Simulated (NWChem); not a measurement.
Atomisation of DMAc (C4H9NO)

SMILES: O=C(C)N(C)C
```xyz
15

C     -1.6526    -0.5914    -0.6294
N     -0.5734    -0.0652     0.1687
C     -0.9163     0.3179     1.5116
C      0.6793     0.0194    -0.3858
C      1.7914     0.5749     0.4811
O      0.9011    -0.3351    -1.5288
H     -2.4599     0.1533    -0.7422
H     -1.2550    -0.8479    -1.6183
H     -2.0842    -1.4950    -0.1641
H     -0.0482     0.7103     2.0512
H     -1.3096    -0.5430     2.0825
H     -1.6977     1.0993     1.5137
H      2.7004     0.5821    -0.1307
H      1.5808     1.6006     0.8200
H      1.9679    -0.0470     1.3721
```
Charge 0, spin multiplicity 1.

Program: NWChem. All single points use one geometry, from PBE0/def2-SVP, with no frequency check, so it may be a saddle point. It is one conformer; others weren't searched.

Basis set: def2-SVP. The atomisation energy is electronic alone: no zero-point, thermal, spin-orbit or counterpoise terms. No value is extrapolated to the basis-set limit. Free atoms are single determinants with multiplicities C 3, N 4, O 3, H 2. Correlated methods freeze the same cores in atoms and molecule, 6 orbitals in all.

No SCF solution was tested for a lower state. Open-shell Hartree-Fock references start from PBE0 orbitals.

Q: Order these methods by the atomisation energy they give, lowest first: LDA (SVWN5), PBE0, LC-wPBE (omega 0.3 per bohr), HF, PBE, MP2.

A: HF (1059.5 kcal/mol), MP2 (1397.6 kcal/mol), PBE0 (1466.8 kcal/mol), LC-wPBE (omega 0.3 per bohr) (1477.9 kcal/mol), PBE (1496.0 kcal/mol), LDA (SVWN5) (1687.2 kcal/mol)
